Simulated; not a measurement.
# PdS2: magnetic order and moments, part 4 of 4

Aim, for PdS2: relax the cell, then find which magnetic order is lowest.

DFT PBE, scalar-relativistic, plane waves, PAW for the base; runs at other levels say so in their headings and inputs. The steps go on from the part before. Steps at another level of theory say so in their titles or inputs.

### Step 9. Magnetic start with U = 3 eV: large parallel starting moments

File input.yaml:

```yaml
crystal:
  lattice:
    - [3.5546698713, 0.0, 0.0]
    - [-1.7773349356, 3.0784344106, 0.0]
    - [0.0, 0.0, 6.4059666827]
  atoms:
    - { symbol: Pd, position: [0.0, 0.0, 0.0], spin: 2.5 }
    - { symbol: S, position: [0.3333333333, 0.6666666667, 0.1935044698] }
    - { symbol: S, position: [0.6666666667, 0.3333333333, 0.8064955302] }
basis:
  ecutwfc: 420
kpoints:
  mp_grid: { grid: [12, 12, 4] }
hamiltonian:
  xc: pbe
  hubbard: { sites: [{ species: Pd, l: d, u_eff: 3.0 }] }
scf:
  occupations: { method: gaussian, width: 0.05 }
output:
  forces: true
  stress: true
  eigenvalues: true
  populations: true
  write_density: true
  write_potential: true
  elf: true
  volumetric_format: npy
magnetization:
  spin_polarized: true
```

The run is started by

```bash
dft run input.yaml --threads 1 --pin off --max-ram 2560MiB --backend cpu --events-out ev --progress --plain --runs-dir out
```

Standard output:

```text
Warning: RAYON_NUM_THREADS=1 ignored (pool sized by the plan → 1); use --threads N
Pd: projections on atomic orbitals take those of the free atom [Ar 3d10] 4s2 4p6 4d10, of charge +0.00 (hamiltonian.pseudopotentials.projection_atoms); the dataset's partial waves leave at most 1.0e-5 of an orbital's norm unspanned inside its sphere
S: projections on atomic orbitals take those of the free atom [Ne] 3s2 3p4, of charge +0.00 (hamiltonian.pseudopotentials.projection_atoms); the dataset's partial waves leave at most 1.6e-7 of an orbital's norm unspanned inside its sphere
Engine: dft, aarch64-unknown-linux-gnu
Pseudopotentials: kind: paw
Pseudopotential: Pd, paw, valence charge 18, recommended cutoff 420 eV (normal), Pd.paw
Pseudopotential: S, paw, valence charge 6, recommended cutoff 420 eV (normal), S.paw
Functional definition: PBE
  parameter kappa = 0.804
  parameter beta = 0.06672455060314922
  exchange = pbe_x(kappa = kappa, mu = beta*pi^2/3)
  correlation = pbe_c(beta = beta)
Crystal: 3 atoms, lattice volume = 70.099 Å³
Basis set: ecut = 420 eV, 1335 PW (Γ), exchange–correlation on 48×48×90 points (8 copies of the dense FFT grid, shifted against one another)
Bands: 21, of which v1, the nominal top of the filled ones, is band 15 counted from 1 (14 counted from 0)
Symmetry: 12 space group operations
Space group: P-3m1 (ITA 164), of the structure as read, at distance tolerance 4.1e-5 Å
Magnetic group: BNS 164.85 (UNI 1315), of the structure as read, at distance tolerance 4.1e-5 Å
k-points: 69 of 576
Non-local potential: Pd, projectors of the file, l = 0: 2, l = 1: 2, l = 2: 2, l = 3: 1
Non-local potential: S, projectors of the file, l = 0: 2, l = 1: 2, l = 2: 2
PAW form: soft (Blöchl's): semilocal exchange-correlation on the pseudo side does not see the compensation charge
PAW one-centre angular grid: Pd, 590 points (default); XC on 64 Gauss nodes
PAW one-centre angular grid: S, 110 points (default); XC on 64 Gauss nodes
Initial density: superposition of atomic densities (chi_scale 0.1, normalization cell)
Starting moments: Σ|m| = 2.5 μB on 1 of 3 sites
Initial wavefunctions: pseudopotential atomic-orbital guess
Functional: x = pbe(κ = 0.804, μ = 0.2195149727645171), c = pbe(β = 0.06672455060314922)
SCF iter   1: F=—  HF=-8779.145164 eV  |F-HF|=—  |Δ(HF+E_count)|=         —  Δρ=1.39e-1 (↑1.39e-1 ↓4.64e-2)  dr2=2.63e1  dr2_m=2.78e0  M=0.202 μB ∫|m|=0.866 μB  β_m=0.30  ethr=3.10e-3  ⟨swp⟩=6.0  Hψ=14300  notcnv=0
preconditioner: auto → none  [metal: Δε(μ)=0.023 eV  Ē_g=10.458 eV  σ=0.050 eV  W_gap=0.25  n_scr=22 (ndim 8)  ℏωp=20.8 eV  f_vac=0.187  D(μ)=2.32/eV (n_scr^D=22)  sad-step TF]
SCF iter   2: F=—  HF=-8775.933514 eV  |F-HF|=—  |Δ(HF+E_count)|=    3.21e0  Δρ=7.03e-2 (↑7.03e-2 ↓4.38e-2)  dr2=2.59e0  dr2_m=1.70e0  M=0.000 μB ∫|m|=0.706 μB  β_m=0.30  ethr=3.10e-3  ⟨swp⟩=3.0  Hψ=7416  notcnv=0  defer=194
preconditioner: auto → Resta (q_TF=auto, 2.368 Å⁻¹)  ε∞=4.8  [insulator: Δε(μ)=0.544 eV  Ē_g=10.710 eV  σ=0.050 eV  W_gap=1.00  n_scr=22 (ndim 8)  ℏωp=20.8 eV  f_vac=0.199  D(μ)=0.00/eV (n_scr^D=0)  ε∞_Penn≈4.8]
spin=Collinear: Resta preconditioning applied to the charge; magnetization (m = ρ↑ − ρ↓) channel mixes plain (no charge-response kernel on spin).
SCF iter   3: F=—  HF=-8775.844209 eV  |F-HF|=—  |Δ(HF+E_count)|=   8.93e-2  Δρ=4.38e-2 (↑3.72e-2 ↓4.38e-2)  dr2=1.62e-1  dr2_m=9.63e-1  M=0.000 μB ∫|m|=0.541 μB  β_m=0.30  ethr=3.10e-3  ⟨swp⟩=2.9  Hψ=5508  notcnv=0  defer=202
SCF iter   4: F=—  HF=-8775.981494 eV  |F-HF|=—  |Δ(HF+E_count)|=   1.37e-1  Δρ=3.00e-2 (↑3.00e-2 ↓2.80e-2)  dr2=1.00e-2  dr2_m=5.39e-1  M=0.000 μB ∫|m|=0.439 μB  β_m=0.30  ethr=5.39e-4  ⟨swp⟩=2.0  Hψ=5595  notcnv=0  defer=211
SCF iter   5: F=—  HF=-8776.074270 eV  |F-HF|=—  |Δ(HF+E_count)|=   9.28e-2  Δρ=2.20e-2 (↑2.16e-2 ↓2.20e-2)  dr2=3.32e-3  dr2_m=3.05e-1  M=0.000 μB ∫|m|=0.357 μB  β_m=0.30  ethr=3.33e-5  ⟨swp⟩=1.5  Hψ=3651  notcnv=0  defer=210
SCF iter   6: F=—  HF=-8776.126713 eV  |F-HF|=—  |Δ(HF+E_count)|=   5.24e-2  Δρ=1.66e-2 (↑1.66e-2 ↓1.63e-2)  dr2=3.48e-4  dr2_m=1.74e-1  M=0.000 μB ∫|m|=0.294 μB  β_m=0.30  ethr=1.11e-5  ⟨swp⟩=2.1  Hψ=4468  notcnv=0  defer=210
Mixer restart at iter 6: flushing history
spin-set hold released at iteration 6 (site moments contracting): the magnetisation degrees of freedom join the quasi-Newton model from the next iteration; the mixer history was flushed
SCF iter   7: F=—  HF=-8776.157035 eV  |F-HF|=—  |Δ(HF+E_count)|=   3.03e-2  Δρ=1.26e-2 (↑1.25e-2 ↓1.26e-2)  dr2=1.47e-4  dr2_m=1.01e-1  M=0.000 μB ∫|m|=0.241 μB  β_m=0.65  ethr=1.16e-6  ⟨swp⟩=2.2  Hψ=4624  notcnv=0  defer=210
SCF iter   8: F=—  HF=-8776.203856 eV  |F-HF|=—  |Δ(HF+E_count)|=   4.68e-2  Δρ=2.07e-3 (↑2.07e-3 ↓8.35e-4)  dr2=3.97e-3  dr2_m=8.98e-4  M=0.000 μB ∫|m|=0.052 μB  β_m=0.65  ethr=4.89e-7  ⟨swp⟩=3.4  Hψ=7166  notcnv=0  defer=210
SCF iter   9: F=—  HF=-8776.204233 eV  |F-HF|=—  |Δ(HF+E_count)|=   3.77e-4  Δρ=1.06e-3 (↑6.29e-4 ↓1.06e-3)  dr2=4.20e-4  dr2_m=4.18e-4  M=0.000 μB ∫|m|=0.036 μB  β_m=0.82  ethr=4.89e-7  ⟨swp⟩=2.7  Hψ=6210  notcnv=0  defer=210
SCF iter  10: F=—  HF=-8776.204923 eV  |F-HF|=—  |Δ(HF+E_count)|=   6.90e-4  Δρ=3.02e-4 (↑2.85e-4 ↓3.02e-4)  dr2=1.37e-6  dr2_m=5.52e-5  M=0.000 μB ∫|m|=0.013 μB  β_m=0.91  ethr=4.89e-7  ⟨swp⟩=2.0  Hψ=4753  notcnv=0  defer=210
SCF iter  11: F=—  HF=-8776.205027 eV  |F-HF|=—  |Δ(HF+E_count)|=   1.03e-4  Δρ=4.60e-5 (↑3.32e-5 ↓4.60e-5)  dr2=5.42e-7  dr2_m=9.13e-7  M=0.000 μB ∫|m|=0.002 μB  β_m=0.89  ethr=4.56e-9  ⟨swp⟩=3.0  Hψ=6179  notcnv=0  defer=210
iter 12 did not close the SCF: its close was put off for a magnetic moment that had not settled (scf_convergence_deferred on its scf_iter line)
SCF iter  12: F=-8776.205029 eV  HF=-8776.205029 eV  |F-HF|=2.11e-8  |Δ(HF+E_count)|=   1.68e-6  Δρ=4.64e-6 (↑4.64e-6 ↓4.07e-6)  dr2=8.70e-9  dr2_m=1.13e-8  M=0.000 μB ∫|m|=0.000 μB  β_m=0.94  ethr=3.33e-10  ⟨swp⟩=13.7  Hψ=22561  notcnv=0
iter 13 did not close the SCF: its close was put off for a magnetic moment that had not settled (scf_convergence_deferred on its scf_iter line)
SCF iter  13: F=-8776.205029 eV  HF=-8776.205029 eV  |F-HF|=1.06e-9  |Δ(HF+E_count)|=   3.19e-8  Δρ=5.11e-7 (↑4.88e-7 ↓5.11e-7)  dr2=8.09e-10  dr2_m=9.69e-11  M=0.000 μB ∫|m|=0.000 μB  β_m=0.97  ethr=2.90e-11  ⟨swp⟩=5.2  Hψ=16330  notcnv=0
SCF iter  14: F=-8776.205029 eV  HF=-8776.205029 eV  |F-HF|=1.49e-10  |Δ(HF+E_count)|=   1.28e-9  Δρ=1.37e-7 (↑1.26e-7 ↓1.37e-7)  dr2=8.20e-11  dr2_m=3.05e-12  M=0.000 μB ∫|m|=0.000 μB  ethr=2.70e-12  ⟨swp⟩=5.1  Hψ=13989  notcnv=0
SCF 1 converged in 14 iterations: F = -8776.205029 eV  dr2 = 8.20e-11
WARN: the starting moments were not kept: the SCF closed with an absolute magnetisation of 1.9e-6 μB, where they sum to 2.5 μB in size (1 site). That is at most 0.1 of that sum. Measured as dr2_m measures the in/out step, that magnetisation stands 4.5e-13 eV from none, at or under the dr2_threshold of 1.0e-7 eV: it is no larger than a step whose dr2_m would equal this threshold. The system may hold no moment; this SCF shows only that its start led to no more than that. To try another start: raise the starting moments (crystal.atoms[].spin, magnetization.per_species, magnetization.initial_magnetization, or on a non-collinear deck that types none of these the spinor_matrix: blocks that start its atoms; where the total moment is fixed, keep their sum and leave initial_magnetization as it is; typed ones take the place of any that the run laid by itself, positive ones on a crystal's lanthanoids without a Hubbard term where scf.initial_density.shell_occupations: [] is typed) or, if the notice of its spin-set hold's release reads "site moments contracting" or "site moments show no strong build", lengthen the hold (scf.mixing.spin_hold: { on: { confirm: 4 } }). Each may lead to a state that holds a moment. A second SCF, from the converged charge density, with the starting moments and any scf.initial_density.shell_occupations laid on it anew, would have followed, and was not run: the deck does not ask for one (magnetization.retry_lost_moments is false, the default). To let it run, set magnetization.retry_lost_moments: true and run the deck again, where that key's refused combinations let it; where memory then withholds it, that run's warning says so.
SCF converged after 14 iterations
Magnetization: 0.0000 μB (15.0000 up, 15.0000 down)
Absolute magnetization: 0.0000 μB (∫|ρ↑−ρ↓|, with the PAW one-centre terms)
Spin contamination: 0.0000 ħ² per cell (⟨S²⟩ above its minimum at these occupations)
Per-site moments (μB) at R_I (Å): [(-3.0295916609187586e-7, 0.9890077072576233), (4.040804326906951e-7, 0.9890077072576233), (4.0408043275276875e-7, 0.9890077072576237)]
Free energy (F): -8776.205029 eV
Harris-Foulkes:  -8776.205029 eV  (|F-HF|=1.49e-10)
Internal energy: -8776.205029 eV  (E = F + TS)
E sigma→0 (E₀):  -8776.205029 eV
Fermi energy:    6.235244 eV
--- Per-component energies (eV) ---
  E_band       = -407.015539
  E_kinetic    = 723.132789
  E_local      = -4596.930610  (includes V_loc(G=0)·N_el)
  E_nonlocal   = 272.633930
  E_hartree    = 1963.363471
  E_xc         = -361.526962
  E_vxc        = -384.702600  (∫ρ·V_xc dr)
  E_hubbard    = 1.275056  (on-site DFT+U / exact-exchange correction)
  E_vhub       = -10.762679  (the Hubbard potential's part of the band-sum identity)
  E_paw        = -4949.312539  (= ΣΔE_a)
  E_vpaw       = -337.113620  (= ΣTr[D̂ρ^β])
  E_aug_tail   = 0.000207  (compensation charges beyond the density's cutoff)
  E_ewald      = -1828.840370
  E_smearing   = -0.000000  (= −TS)
  E_closure    = 0.000000  (closes the sum)
  Σ components = -8776.205029   (vs F -8776.205029, Δ=0.00e0)
--- Forces (eV/Å), atoms counted from 1 ---
  atom   1  Pd     0.00000000     0.00000000     0.00000000
  atom   2  S      0.00000000    -0.00000000     0.03467676
  atom   3  S      0.00000000     0.00000000    -0.03467676
  max |Σ_I F_I| component: 1.39e-17 eV/Å
--- Stress (GPa, compression-positive) ---
        0.248318       0.000000      -0.000000
        0.000000       0.248318       0.000000
        0.000000      -0.000000       0.184095
  P = ⅓ Tr σ = 0.2269 GPa (2.269 kbar)
--- Band table (eV; the first three rows and the last of 138) ---
  k-point 0 ↑: bands = ["-78.8662", "-44.5976", "-44.5976", "-44.5083", "-7.7838", "-5.9278", "0.0786", "0.1877", "0.1877", "1.7680", "1.7680", "4.1987", "5.5714", "5.6784", "5.6784", "8.1376", "8.1376", "11.7222", "12.0957", "14.8967", "14.8967"]
  k-point 1 ↑: bands = ["-78.8663", "-44.5976", "-44.5976", "-44.5083", "-7.7687", "-5.9654", "0.1672", "0.1882", "0.1882", "1.7676", "1.7676", "4.3054", "5.2524", "5.6702", "5.6702", "8.1550", "8.1550", "11.9763", "12.4111", "14.7861", "14.8727"]
  k-point 2 ↑: bands = ["-78.8663", "-44.5977", "-44.5977", "-44.5084", "-7.7531", "-6.0032", "0.1888", "0.1888", "0.2584", "1.7671", "1.7671", "4.6003", "4.7549", "5.6620", "5.6620", "8.1724", "8.1724", "12.0831", "13.4720", "13.5563", "14.8486"]
  k-point 68 ↓: bands = ["-78.8652", "-44.6107", "-44.6107", "-44.5056", "-6.2071", "-6.2071", "0.3558", "0.3558", "1.3184", "1.9148", "1.9148", "2.1675", "3.6164", "4.2178", "4.2178", "7.3387", "7.3387", "14.1184", "14.1499", "14.1499", "14.6591"]
Occupation matrices written to <dir>
--- Löwdin populations: 3 sites ---
  site symbol       q [e]    m [muB]
     0     Pd     16.8833    -0.0000
     1      S      6.4295     0.0000
     2      S      6.4295     0.0000
  spilling = 0.008592 (of n_electrons = 30.000000)
```

Wall time 26 s (1 thread of Arm Neoverse V1, shared host); peak memory 0.47 GiB.

By site:

| atom | Löwdin electrons |
| --- | --- |
| Pd1 | 16.88 |
| S2 | 6.43 |
| S3 | 6.43 |

The Löwdin counts miss 0.26 of the 30 electrons, which the atomic orbitals do not span, so they are no charges.

Density in a lattice plane of the grid's cell (edges 3.55 and 6.41 Å, at 0.000 of the third edge), which holds Pd.

Values in e/Å³, 12 rows by 6 columns:
```
 7.67  1.99  0.33  0.26  0.33  1.99
 0.55  0.32  0.32  0.40  0.32  0.32
 0.08  0.10  0.21  0.32  0.21  0.10
 0.02  0.03  0.08  0.12  0.08  0.03
 0.01  0.01  0.02  0.03  0.02  0.01
 0.00  0.00  0.01  0.01  0.01  0.00
 0.01  0.01  0.02  0.03  0.02  0.01
 0.02  0.03  0.08  0.12  0.08  0.03
 0.08  0.10  0.21  0.32  0.21  0.10
 0.55  0.32  0.32  0.40  0.32  0.32
 7.67  1.99  0.33  0.26  0.33  1.99
13.87  6.00  0.34  0.17  0.34  6.00
```
Columns run along the first of these edges and rows up along the second, over one cell in 6 and 12 even steps from the bottom left corner. Atoms in the plane (fractional): Pd at (0.00, 0.00).

ELF in the same plane.

Ten even steps from '0' (0.00) to '9' (0.73):
```
56653233323566
87533566653357
54335789875334
22236899986322
11136899986311
00125799975210
00013578753100
00001244421000
00000000000000
00000000000000
00000000000000
00001244421000
00013578753100
00125799975210
11136899986311
22236899986322
54335789875334
87533566653357
56653233323566
24763221223674
```
Columns run along the first of these edges and rows up along the second, over one cell in 14 and 20 even steps from the bottom left corner. Atoms in the plane (fractional): Pd at (0.00, 0.00).

Both are smooth fields of the valence electrons: close to the nuclei they are not physical.

The highest ELF values outside the cores: 0.95 beside S, off the lines to its neighbours, 0.9 Å from S; 0.88 in the shell around S, 0.7 Å from S.

This run gives -2925.4017 eV/atom at zero smearing, pressure 0.23 GPa, largest force 0.035 eV/Å and a gap of 0.82 eV on the mesh. The moments have vanished. The log warns that the starting moments were lost.

### Step 10. Magnetic start with U = 5 eV: large parallel starting moments

input.yaml, as its differences from that of step 9:

```diff
@@ -15,3 +15,3 @@
   xc: pbe
-  hubbard: { sites: [{ species: Pd, l: d, u_eff: 3.0 }] }
+  hubbard: { sites: [{ species: Pd, l: d, u_eff: 5.0 }] }
 scf:
@@ -23,6 +23,2 @@
   populations: true
-  write_density: true
-  write_potential: true
-  elf: true
-  volumetric_format: npy
 magnetization:
```

The run is started by

```bash
dft run input.yaml --threads 1 --pin off --max-ram 2560MiB --backend cpu --events-out ev --progress --plain --runs-dir out
```

Standard output (excerpt; [...] marks lines left out):

```text
Warning: RAYON_NUM_THREADS=1 ignored (pool sized by the plan → 1); use --threads N
Pd: projections on atomic orbitals take those of the free atom [Ar 3d10] 4s2 4p6 4d10, of charge +0.00 (hamiltonian.pseudopotentials.projection_atoms); the dataset's partial waves leave at most 1.0e-5 of an orbital's norm unspanned inside its sphere
S: projections on atomic orbitals take those of the free atom [Ne] 3s2 3p4, of charge +0.00 (hamiltonian.pseudopotentials.projection_atoms); the dataset's partial waves leave at most 1.6e-7 of an orbital's norm unspanned inside its sphere
[...]
[... 1 set-up line as earlier in the session ...]
[...]
WARN: the starting moments were not kept: the SCF closed with an absolute magnetisation of 4.6e-6 μB, where they sum to 2.5 μB in size (1 site). That is at most 0.1 of that sum. Measured as dr2_m measures the in/out step, that magnetisation stands 2.9e-12 eV from none, at or under the [...]
  atom   2  S      0.00000000    -0.00000000     0.06028999
  atom   3  S      0.00000000     0.00000000    -0.06028999
[...]
--- Stress (GPa, compression-positive) ---
        0.523285       0.000000       0.000000
        0.000000       0.523285      -0.000000
        0.000000      -0.000000       0.315658
  P = ⅓ Tr σ = 0.4541 GPa (4.541 kbar)
--- Band table (eV; the first three rows and the last of 138) ---
[... band rows left out ...]
[...]
Occupation matrices written to <dir>
--- Löwdin populations: 3 sites ---
  site symbol       q [e]    m [muB]
     0     Pd     16.9441     0.0000
     1      S      6.4050     0.0000
     2      S      6.4050     0.0000
  spilling = 0.008200 (of n_electrons = 30.000000)
```

Wall time 22 s (1 thread of Arm Neoverse V1, shared host); peak memory 0.47 GiB.

Read-out: -2925.1240 eV/atom at zero smearing, pressure 0.45 GPa, largest force 0.060 eV/Å and a gap of 0.76 eV on the mesh. The moments have vanished. The log warns that the starting moments were lost.

### Step 11. Results

What follows sums up all 4 parts. Changes of volume or cell count from the first structure of part 1.

| quantity | value |
| --- | --- |
| relaxed cell | a = 3.555 Å, b = 3.555 Å, c = 6.406 Å, α = 90.00°, β = 90.00°, γ = 120.00° |
| space group (0.01 Å) | P-3m1 (No. 164) |
| volume | 23.37 Å³/atom |
| formation energy (elements from runs with the same settings, not shown) | -0.18 eV/atom |
| magnetic state | non-magnetic from all starts in the table |
| large parallel starting moments with U = 3 eV | pressure 0.2 GPa, gap on the mesh 0.82 eV, moments lost |
| large parallel starting moments with U = 5 eV | pressure 0.5 GPa, gap on the mesh 0.76 eV, moments lost |

The relaxed volume is 7.1 % larger than at the start. The shape changed too: the edges of the input's cell moved by -1.0, -1.0, +9.2 %. One edge grew alone, across layers that this level holds without a dispersion term. All starts in the table end without moments: as far as tried, the cell is non-magnetic at this level.
